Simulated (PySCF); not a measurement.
# TbCl2+: ligand-field states

Wanted: ligand-field states for TbCl2+.

Programs: PySCF 2.14.0, with routines of our own; each step states its level. All values are computed. Atoms count from 0.

## Step 1: The system as given

3 atoms, charge 1, states of the metal's open shell are computed; geometry from: model geometry, bond lengths from ionic radii.

## Step 2: Ligand-field states: state-averaged CASSCF

Job settings and geometry (Å):

```
{"job": {"kind": "lf", "basis": {"metal": "x2c-TZVPall", "ligand": "x2c-SVPall"}, "nevpt": false, "roots": {"7": 7, "5": 140, "3": 113, "1": 123}}, "charge": 1, "metal": "Tb", "open_shell": "f8"}
Tb     0.000000     0.000000     0.000000
Cl     0.000000     0.000000     2.393000
Cl     0.000000     0.000000    -2.393000
```

With the program's defaults for keys left out, this is: state-averaged CASSCF of the metal shell.

The run is started by

```
$ OMP_NUM_THREADS=1 python lf_run.py task.json out
```

One launch serves the whole session: the jobs run in the order shown.

Standard output:

```text
ValueError: cannot convert float NaN to integer
```

Wall time 22 s (1 thread of Intel Xeon Platinum 8259CL at 2.50GHz, shared host); peak memory 0.37 GiB.

Diagnosis: The driver itself broke with the error shown; the message names no setting of the input.

## Step 3: Ligand-field states: state-averaged CASSCF (bond angle at 170°)

Job settings and geometry (Å):

```
{"job": {"kind": "lf", "basis": {"metal": "x2c-TZVPall", "ligand": "x2c-SVPall"}, "nevpt": false, "roots": {"7": 7, "5": 140, "3": 113, "1": 123}, "reuse": true}, "charge": 1, "metal": "Tb", "open_shell": "f8"}
Tb     0.000000     0.000000     0.000000
Cl     0.208564     0.000000     2.383894
Cl     0.208564     0.000000    -2.383894
```

Level: state-averaged CASSCF of the metal f shell, state-interaction spin-orbit coupling.

Standard output:

```text
basis functions 140, electrons 98, active (8e, 7o)
stage 1: DIIS on the effective Fock matrix, level shift 0.30
cycle   1  E = -12612.7368295136  dE = -1.261e+04  max|g| = 4.470e+00
cycle   2  E = -12588.9727832508  dE =  2.376e+01  max|g| = 7.987e+00
cycle   3  E = -12562.3798324910  dE =  2.659e+01  max|g| = 9.888e+00
cycle   4  E = -12625.0871937856  dE = -6.271e+01  max|g| = 1.167e+00
cycle   5  E = -12625.9517690621  dE = -8.646e-01  max|g| = 4.491e-01
cycle   6  E = -12625.7362273024  dE =  2.155e-01  max|g| = 6.325e-01
cycle   7  E = -12625.5674823138  dE =  1.687e-01  max|g| = 7.006e-01
cycle   8  E = -12625.6019881053  dE = -3.451e-02  max|g| = 6.226e-01
cycle   9  E = -12624.9895524981  dE =  6.124e-01  max|g| = 9.875e-01
cycle  10  E = -12625.2974918038  dE = -3.079e-01  max|g| = 7.979e-01
cycle  11  E = -12624.8803139746  dE =  4.172e-01  max|g| = 1.245e+00
cycle  12  E = -12624.5289122197  dE =  3.514e-01  max|g| = 1.341e+00
cycle  13  E = -12623.9714608798  dE =  5.575e-01  max|g| = 1.442e+00
cycle  14  E = -12624.0107119258  dE = -3.925e-02  max|g| = 1.420e+00
cycle  15  E = -12622.9971033581  dE =  1.014e+00  max|g| = 1.678e+00
stage 2: quasi-Newton rotations from the point of smallest gradient
cycle  17  E = -12626.0495575496  dE = -9.779e-02  max|g| = 4.867e-01
cycle  18  E = -12626.1336463674  dE = -8.409e-02  max|g| = 1.169e-01
cycle  19  E = -12626.1400377723  dE = -6.391e-03  max|g| = 1.935e-02
cycle  20  E = -12626.1403368714  dE = -2.991e-04  max|g| = 5.925e-03
cycle  21  E = -12626.1403718141  dE = -3.494e-05  max|g| = 1.199e-03
cycle  22  E = -12626.1403737505  dE = -1.936e-06  max|g| = 4.045e-04
cycle  23  E = -12626.1403739029  dE = -1.524e-07  max|g| = 1.736e-04
cycle  24  E = -12626.1403739192  dE = -1.628e-08  max|g| = 4.201e-05
cycle  25  E = -12626.1403739207  dE = -1.528e-09  max|g| = 1.917e-05
cycle  26  E = -12626.1403739210  dE = -2.201e-10  max|g| = 7.089e-06
converged average energy = -12626.1403739210

 mult deg   label        CASSCF/cm-1   NEVPT2/cm-1
   7   2   7F                  0.0
   7   1   7B2              1128.1
   7   1   7A1              1128.2
   7   1   7B1              2253.6
   7   1   7A2              2273.2
   7   1   7B2              3048.1
   5   2   5D              25937.5
   5   1   5A2             26661.9
   5   1   5B1             26666.2
   5   1   5A1             26857.7
   5   2   5L              29677.9
   5   1   5A1             29856.2
   5   1   5B1             29889.9
   5   1   5A2             29894.0
   5   2   5L              29913.8
   5   1   5B2             29984.2
   5   1   5A1             29984.2
   5   2   5L              30079.4
   5   2   5L              30114.8
   5   2   5L              30138.7
   5   2   5L              30206.7
   5   2   5G              30790.2
   5   2   5G              31003.0
   5   2   5G              31482.6
   5   1   5A2             31811.5
   5   1   5B1             31817.5
   5   1   5A1             31967.8
   5   2   5H              35690.9
   5   2   5H              35785.8
   5   1   5B2             35894.2
   5   1   5A1             35894.3
   5   2   5H              36034.3
   5   1   5B1             36127.8
   5   1   5A2             36133.9
   5   1   5B2             36206.6
   5   2   5F              40308.2
   5   1   5A1             40496.5
   5   1   5B1             40578.8
   5   1   5A2             40585.7
   5   1   5B2             40775.3
   5   1   5A1             40775.4
   5   2   5I              41048.3
   5   2   5I              41092.7
   5   2   5I              41173.5
   5   1   5B2             41199.6
   5   1   5A1             41199.6
   5   2   5I              41568.0
   5   1   5B1             41722.4
   5   1   5A2             41733.9
   5   1   5B2             42063.5
   5   2   5K              45973.2
   5   2   5K              46401.7
   5   2   5K              46416.6
   5   2   5K              46424.0
   5   2   5K              46523.6
   5   1   5B2             46688.9
   5   1   5A1             46689.0
   5   1   5B1             46815.1
   5   1   5A2             46823.5
   5   1   5B2             46870.5

spin-orbit levels / cm-1
      0.00  x2  7F 0.97
    413.46  x2  7F 0.72 7A1 0.12 7B2 0.12
    845.80  x2  7F 0.51 7B2 0.20 7A1 0.20
   1294.47  x2  7F 0.34 7B2 0.23 7A1 0.23
   1747.33  x1  7B2 0.43 7F 0.19 7B1 0.14
   1747.39  x1  7A1 0.43 7F 0.19 7B1 0.14
   2151.58  x1  7B1 0.38 7B2 0.17 7A1 0.16
   2163.41  x1  7A2 0.38 7B2 0.17 7B2 0.16
   2357.25  x1  7B2 0.28 7A2 0.24 7B1 0.24
   2728.11  x2  7B2 0.36 7A1 0.36 7F 0.25
   2989.32  x2  7F 0.43 7B2 0.15 7A1 0.15
   3254.35  x2  7F 0.53 7B1 0.16 7A2 0.15
   3492.99  x1  7F 0.52 7B2 0.18 7B1 0.15
   3493.26  x1  7F 0.52 7B2 0.18 7A2 0.13
   3578.63  x1  7B2 0.27 7A1 0.27 7A2 0.16
   3608.58  x1  7F 0.31 7B2 0.18 7A2 0.13
   3613.07  x1  7F 0.31 7B2 0.18 7B2 0.12
   4491.55  x1  7F 0.51 7A1 0.14 7B2 0.14
   4539.10  x1  7F 0.37 7B1 0.26 7B2 0.12
   4543.69  x1  7F 0.37 7A2 0.25 7A1 0.12
   4770.74  x1  7A1 0.27 7B2 0.23 7F 0.21
   4770.77  x1  7B2 0.27 7B2 0.23 7F 0.21
   4883.14  x2  7A2 0.34 7B1 0.33 7B2 0.13
   4916.03  x2  7B2 0.29 7B2 0.20 7A1 0.20
   5112.81  x1  7F 0.73 7B1 0.11 7A2 0.11
   5466.96  x1  7A1 0.31 7B2 0.31 7F 0.17
   5470.75  x1  7B2 0.31 7A1 0.31 7F 0.17
   5728.25  x1  7F 0.43 7A1 0.20 7B2 0.20
   5918.02  x2  7A2 0.35 7B1 0.34 7B2 0.11
   6400.81  x1  7B1 0.37 7A1 0.22 7B2 0.21
```

Wall time 31 s (1 thread of Intel Xeon Platinum 8259CL at 2.50GHz, shared host); peak memory 0.68 GiB.

In short:

```
             quantity      value
spin-orbit constant ζ  1731 cm⁻¹
```

Powder susceptibility:

```
T (K)  χT (cm³ K/mol)  μ(eff)
    2          10.080    8.98
    5          10.099    8.99
   10          10.130    9.00
   20          10.193    9.03
   30          10.255    9.06
   50          10.380    9.11
   75          10.534    9.18
  100          10.682    9.24
  150          10.931    9.35
  200          11.112    9.43
  250          11.239    9.48
  300          11.329    9.52
```

## Step 4: Ligand-field states: state-averaged CASSCF (bond angle at 160°)

The job, as its differences from that of step 3:

```diff
@@ -2,3 +2,3 @@
 Tb     0.000000     0.000000     0.000000
-Cl     0.208564     0.000000     2.383894
-Cl     0.208564     0.000000    -2.383894
+Cl     0.415540     0.000000     2.356645
+Cl     0.415540     0.000000    -2.356645
```

With the program's defaults for keys left out, this is: state-averaged CASSCF of the metal f shell, state-interaction spin-orbit coupling.

Standard output:

```text
basis functions 140, electrons 98, active (8e, 7o)
start from the orbitals of the previous structure
stage 1: DIIS on the effective Fock matrix, level shift 0.30
cycle   1  E = -12625.4999218439  dE = -1.263e+04  max|g| = 2.645e+01
cycle   2  E = -12626.0612737550  dE = -5.614e-01  max|g| = 3.195e-01
cycle   3  E = -12625.7113620326  dE =  3.499e-01  max|g| = 7.160e-01
cycle   4  E = -12625.4135692541  dE =  2.978e-01  max|g| = 8.799e-01
cycle   5  E = -12622.0235852977  dE =  3.390e+00  max|g| = 2.166e+00
cycle   6  E = -12618.4548289023  dE =  3.569e+00  max|g| = 2.791e+00
cycle   7  E = -12617.2721678512  dE =  1.183e+00  max|g| = 3.130e+00
cycle   8  E = -12617.9374171548  dE = -6.652e-01  max|g| = 3.061e+00
cycle   9  E = -12618.2230496544  dE = -2.856e-01  max|g| = 3.036e+00
cycle  10  E = -12618.7786484970  dE = -5.556e-01  max|g| = 2.904e+00
cycle  11  E = -12619.7240334878  dE = -9.454e-01  max|g| = 2.674e+00
cycle  12  E = -12620.4369246675  dE = -7.129e-01  max|g| = 2.475e+00
cycle  13  E = -12620.6312457534  dE = -1.943e-01  max|g| = 2.436e+00
cycle  14  E = -12622.3775358245  dE = -1.746e+00  max|g| = 2.066e+00
cycle  15  E = -12624.0147485759  dE = -1.637e+00  max|g| = 9.375e-01
stage 2: quasi-Newton rotations from the point of smallest gradient
cycle  17  E = -12626.1379626697  dE = -7.669e-02  max|g| = 5.192e-02
cycle  18  E = -12626.1404922999  dE = -2.530e-03  max|g| = 7.233e-02
cycle  19  E = -12626.1427303879  dE = -2.238e-03  max|g| = 8.915e-03
cycle  20  E = -12626.1428107440  dE = -8.036e-05  max|g| = 2.808e-03
cycle  21  E = -12626.1428237647  dE = -1.302e-05  max|g| = 6.806e-04
cycle  22  E = -12626.1428248746  dE = -1.110e-06  max|g| = 2.682e-04
cycle  23  E = -12626.1428249878  dE = -1.133e-07  max|g| = 7.582e-05
cycle  24  E = -12626.1428249978  dE = -9.964e-09  max|g| = 1.732e-05
cycle  25  E = -12626.1428249985  dE = -7.531e-10  max|g| = 5.862e-06
converged average energy = -12626.1428249985

 mult deg   label        CASSCF/cm-1   NEVPT2/cm-1
   7   2   7F                  0.0
   7   1   7B2              1091.0
   7   1   7A1              1091.0
   7   1   7B1              2125.9
   7   1   7A2              2200.0
   7   1   7B2              2871.4
   5   2   5D              25903.2
   5   1   5A2             26587.7
   5   1   5B1             26604.2
   5   1   5A1             26789.1
   5   2   5L              29649.9
   5   1   5A1             29825.4
   5   1   5B1             29849.5
   5   1   5A2             29865.2
   5   2   5L              29867.2
   5   1   5B2             29938.1
   5   1   5A1             29938.6
   5   1   5B1             30024.2
   5   1   5A2             30024.2
   5   2   5L              30043.0
   5   2   5L              30087.0
   5   2   5L              30130.9
   5   2   5G              30742.0
   5   1   5B1             30971.9
   5   1   5A2             30971.9
   5   2   5G              31421.0
   5   1   5A2             31721.9
   5   1   5B1             31744.6
   5   1   5A1             31872.4
   5   1   5B1             35672.2
   5   1   5A2             35672.2
   5   1   5B2             35747.4
   5   1   5A1             35747.4
   5   1   5B2             35854.7
   5   1   5A1             35855.0
   5   2   5H              35976.6
   5   1   5B1             36050.4
   5   1   5A2             36073.6
   5   1   5B2             36131.6
   5   1   5B1             40293.5
   5   1   5A2             40293.5
   5   1   5A1             40474.3
   5   1   5B1             40537.9
   5   1   5A2             40563.7
   5   1   5B2             40723.5
   5   1   5A1             40723.9
   5   1   5B1             40966.4
   5   1   5A2             40966.4
   5   1   5B2             41026.7
   5   1   5A1             41026.7
   5   2   5I              41120.3
   5   1   5B2             41137.6
   5   1   5A1             41138.0
   5   2   5I              41486.4
   5   1   5B1             41625.1
   5   1   5A2             41667.9
   5   1   5B2             41949.9
   5   2   5K              45934.8
   5   2   5K              46336.3
   5   2   5K              46351.1

spin-orbit levels / cm-1
      0.00  x2  7F 0.97
    403.95  x2  7F 0.71 7A1 0.13 7B2 0.13
    824.29  x2  7F 0.50 7B2 0.20 7A1 0.20
   1257.37  x2  7F 0.32 7B2 0.23 7A1 0.23
   1688.39  x1  7B2 0.43 7F 0.18 7B1 0.16
   1689.44  x1  7A1 0.43 7F 0.18 7B1 0.15
   2048.38  x1  7B1 0.39 7B2 0.18 7A1 0.15
   2094.13  x1  7A2 0.38 7B2 0.19 7B2 0.15
   2251.00  x1  7B2 0.29 7A2 0.25 7B1 0.23
   2701.11  x2  7B2 0.36 7A1 0.36 7F 0.26
   2952.58  x2  7F 0.44 7B2 0.14 7A1 0.14
   3206.05  x1  7F 0.53 7B1 0.17 7A2 0.14
   3206.07  x1  7F 0.53 7B1 0.17 7A2 0.15
   3429.28  x1  7F 0.50 7B2 0.19 7B1 0.17
   3432.64  x1  7F 0.51 7B2 0.20 7A2 0.13
   3530.72  x1  7B2 0.26 7A1 0.26 7A2 0.20
   3536.65  x1  7F 0.29 7B2 0.18 7A1 0.14
   3554.93  x1  7F 0.30 7B2 0.18 7B2 0.13
   4452.43  x1  7F 0.48 7A1 0.16 7B2 0.16
   4487.32  x1  7F 0.38 7B1 0.26 7B2 0.12
   4505.23  x1  7F 0.38 7A2 0.25 7A1 0.12
   4692.84  x1  7A1 0.25 7F 0.23 7B2 0.22
   4693.48  x1  7B2 0.25 7F 0.23 7B2 0.22
   4805.39  x2  7A2 0.35 7B1 0.30 7A1 0.14
   4829.77  x1  7B2 0.31 7A1 0.20 7B2 0.19
   4829.78  x1  7B2 0.31 7B2 0.21 7A1 0.19
   5089.42  x1  7F 0.73 7B1 0.12 7A2 0.11
   5407.85  x1  7A1 0.31 7B2 0.30 7F 0.18
   5422.57  x1  7B2 0.31 7A1 0.30 7F 0.18
   5691.03  x1  7F 0.45 7A1 0.19 7B2 0.19
```

It took 30 s on 1 thread of Intel Xeon Platinum 8259CL at 2.50GHz, shared host; peak memory 0.68 GiB.

From this job:

```
             quantity      value
spin-orbit constant ζ  1731 cm⁻¹
```

Powder susceptibility:

```
T (K)  χT (cm³ K/mol)  μ(eff)
    2          10.080    8.98
   20          10.195    9.03
  100          10.695    9.25
  300          11.341    9.52
```

## Step 5: Ligand-field states: state-averaged CASSCF (bond angle at 150°)

The job, as its differences from that of step 4:

```diff
@@ -2,3 +2,3 @@
 Tb     0.000000     0.000000     0.000000
-Cl     0.415540     0.000000     2.356645
-Cl     0.415540     0.000000    -2.356645
+Cl     0.619354     0.000000     2.311461
+Cl     0.619354     0.000000    -2.311461
```

Level: state-averaged CASSCF of the metal f shell, state-interaction spin-orbit coupling.

Standard output:

```text
basis functions 140, electrons 98, active (8e, 7o)
start from the orbitals of the previous structure
stage 1: DIIS on the effective Fock matrix, level shift 0.30
cycle   1  E = -12625.5499269976  dE = -1.263e+04  max|g| = 2.088e+01
cycle   2  E = -12626.0726491431  dE = -5.227e-01  max|g| = 2.692e-01
cycle   3  E = -12625.6735918568  dE =  3.991e-01  max|g| = 7.669e-01
cycle   4  E = -12625.6121520802  dE =  6.144e-02  max|g| = 7.689e-01
cycle   5  E = -12622.4022938099  dE =  3.210e+00  max|g| = 2.052e+00
cycle   6  E = -12618.1060383966  dE =  4.296e+00  max|g| = 2.901e+00
cycle   7  E = -12616.7407059105  dE =  1.365e+00  max|g| = 3.331e+00
cycle   8  E = -12617.1733520523  dE = -4.326e-01  max|g| = 3.268e+00
cycle   9  E = -12617.5911370338  dE = -4.178e-01  max|g| = 3.116e+00
cycle  10  E = -12617.9994278769  dE = -4.083e-01  max|g| = 3.003e+00
cycle  11  E = -12618.4524894746  dE = -4.531e-01  max|g| = 2.901e+00
cycle  12  E = -12618.8367449904  dE = -3.843e-01  max|g| = 2.802e+00
cycle  13  E = -12619.6515874223  dE = -8.148e-01  max|g| = 2.615e+00
cycle  14  E = -12621.3791898444  dE = -1.728e+00  max|g| = 2.351e+00
cycle  15  E = -12622.0804505882  dE = -7.013e-01  max|g| = 1.601e+00
stage 2: quasi-Newton rotations from the point of smallest gradient
cycle  17  E = -12626.1419886665  dE = -6.934e-02  max|g| = 4.246e-02
cycle  18  E = -12626.1445572977  dE = -2.569e-03  max|g| = 5.705e-02
cycle  19  E = -12626.1459249039  dE = -1.368e-03  max|g| = 9.404e-03
cycle  20  E = -12626.1460052932  dE = -8.039e-05  max|g| = 2.466e-03
cycle  21  E = -12626.1460138926  dE = -8.599e-06  max|g| = 6.320e-04
cycle  22  E = -12626.1460150044  dE = -1.112e-06  max|g| = 1.911e-04
cycle  23  E = -12626.1460150779  dE = -7.352e-08  max|g| = 5.698e-05
cycle  24  E = -12626.1460150873  dE = -9.401e-09  max|g| = 1.403e-05
cycle  25  E = -12626.1460150878  dE = -5.530e-10  max|g| = 4.533e-06
converged average energy = -12626.1460150878

 mult deg   label        CASSCF/cm-1   NEVPT2/cm-1
   7   2   7F                  0.0
   7   1   7B2              1033.0
   7   1   7A1              1033.5
   7   1   7B1              1932.6
   7   1   7A2              2086.4
   7   1   7B2              2610.2
   5   2   5D              25849.6
   5   1   5A2             26473.0
   5   1   5B1             26507.8
   5   1   5A1             26680.5
   5   2   5L              29605.5
   5   1   5A1             29773.6
   5   1   5B1             29785.6
   5   2   5L              29792.8
   5   1   5A2             29818.0
   5   1   5B2             29865.5
   5   1   5A1             29868.3
   5   1   5B2             29931.5
   5   1   5A1             29931.6
   5   1   5B1             29933.9
   5   1   5A2             29933.9
   5   1   5B2             30000.6
   5   1   5A1             30000.6
   5   2   5L              30018.5
   5   2   5G              30676.5
   5   1   5B1             30923.8
   5   1   5A2             30923.9
   5   2   5G              31325.5
   5   1   5A2             31584.7
   5   1   5B1             31632.6
   5   1   5A1             31729.4
   5   1   5B1             35639.2
   5   1   5A2             35639.3
   5   1   5B2             35686.3
   5   1   5A1             35686.3
   5   1   5B2             35792.0
   5   1   5A1             35793.6
   5   1   5B1             35886.0
   5   1   5A2             35886.0
   5   1   5B1             35933.4
   5   1   5A2             35981.4
   5   1   5B2             36018.2
   5   1   5B1             40269.0
   5   1   5A2             40269.1
   5   1   5A1             40434.6
   5   1   5B1             40473.8
   5   1   5A2             40526.4
   5   1   5B2             40644.2
   5   1   5A1             40646.3
   5   1   5B1             40845.9
   5   1   5A2             40845.9
   5   1   5B2             40925.2
   5   1   5A1             40925.3
   5   1   5B1             41036.6
   5   1   5A2             41036.6
   5   1   5B2             41042.0
   5   1   5A1             41044.1
   5   2   5I              41360.0
   5   1   5B1             41477.0
   5   1   5A2             41563.9

spin-orbit levels / cm-1
      0.00  x2  7F 0.97
    388.78  x2  7F 0.70 7A1 0.13 7B2 0.13
    789.69  x2  7F 0.48 7B2 0.21 7A1 0.21
   1197.11  x1  7F 0.30 7B2 0.24 7A1 0.22
   1197.18  x1  7F 0.30 7A1 0.24 7B2 0.22
   1590.47  x1  7B2 0.41 7B1 0.20 7F 0.16
   1596.07  x1  7A1 0.41 7B1 0.17 7F 0.16
   1886.69  x1  7B1 0.40 7B2 0.20 7A1 0.15
   1984.20  x1  7A2 0.39 7B2 0.22 7B2 0.14
   2090.84  x1  7B2 0.31 7A2 0.28 7B1 0.20
   2659.69  x2  7B2 0.35 7A1 0.35 7F 0.27
   2894.83  x2  7F 0.45 7B1 0.15 7B2 0.13
   3129.08  x1  7F 0.53 7B1 0.19 7A2 0.13
   3129.31  x1  7F 0.53 7B1 0.19 7A2 0.13
   3326.99  x1  7F 0.46 7B2 0.19 7B1 0.19
   3338.92  x1  7F 0.49 7B2 0.21 7A2 0.13
   3427.90  x1  7F 0.27 7B2 0.17 7A1 0.16
   3458.70  x1  7B2 0.24 7A2 0.24 7A1 0.23
   3469.09  x1  7F 0.28 7B2 0.18 7B2 0.15
   4389.67  x1  7F 0.45 7A1 0.18 7B2 0.18
   4407.17  x1  7F 0.39 7B1 0.27 7B2 0.11
   4445.41  x1  7F 0.38 7A2 0.25 7A1 0.12
   4576.62  x1  7F 0.25 7B1 0.22 7A1 0.22
   4580.50  x1  7F 0.25 7B2 0.22 7B1 0.22
   4689.25  x1  7A2 0.36 7B1 0.25 7A1 0.15
   4689.36  x1  7A2 0.36 7B1 0.25 7B2 0.15
   4700.99  x1  7B2 0.32 7A1 0.21 7B2 0.18
   4701.26  x1  7B2 0.32 7B2 0.21 7A1 0.18
   5052.94  x1  7F 0.72 7B1 0.12 7A2 0.11
   5320.10  x1  7A1 0.31 7B2 0.29 7F 0.21
```

Wall time 28 s (1 thread of Intel Xeon Platinum 8259CL at 2.50GHz, shared host); peak memory 0.68 GiB.

In short:

```
             quantity      value
spin-orbit constant ζ  1730 cm⁻¹
```

Powder susceptibility:

```
T (K)  χT (cm³ K/mol)  μ(eff)
    2          10.081    8.98
   20          10.200    9.03
  100          10.716    9.26
  300          11.360    9.53
```

(Continued in part 2 of 2.)
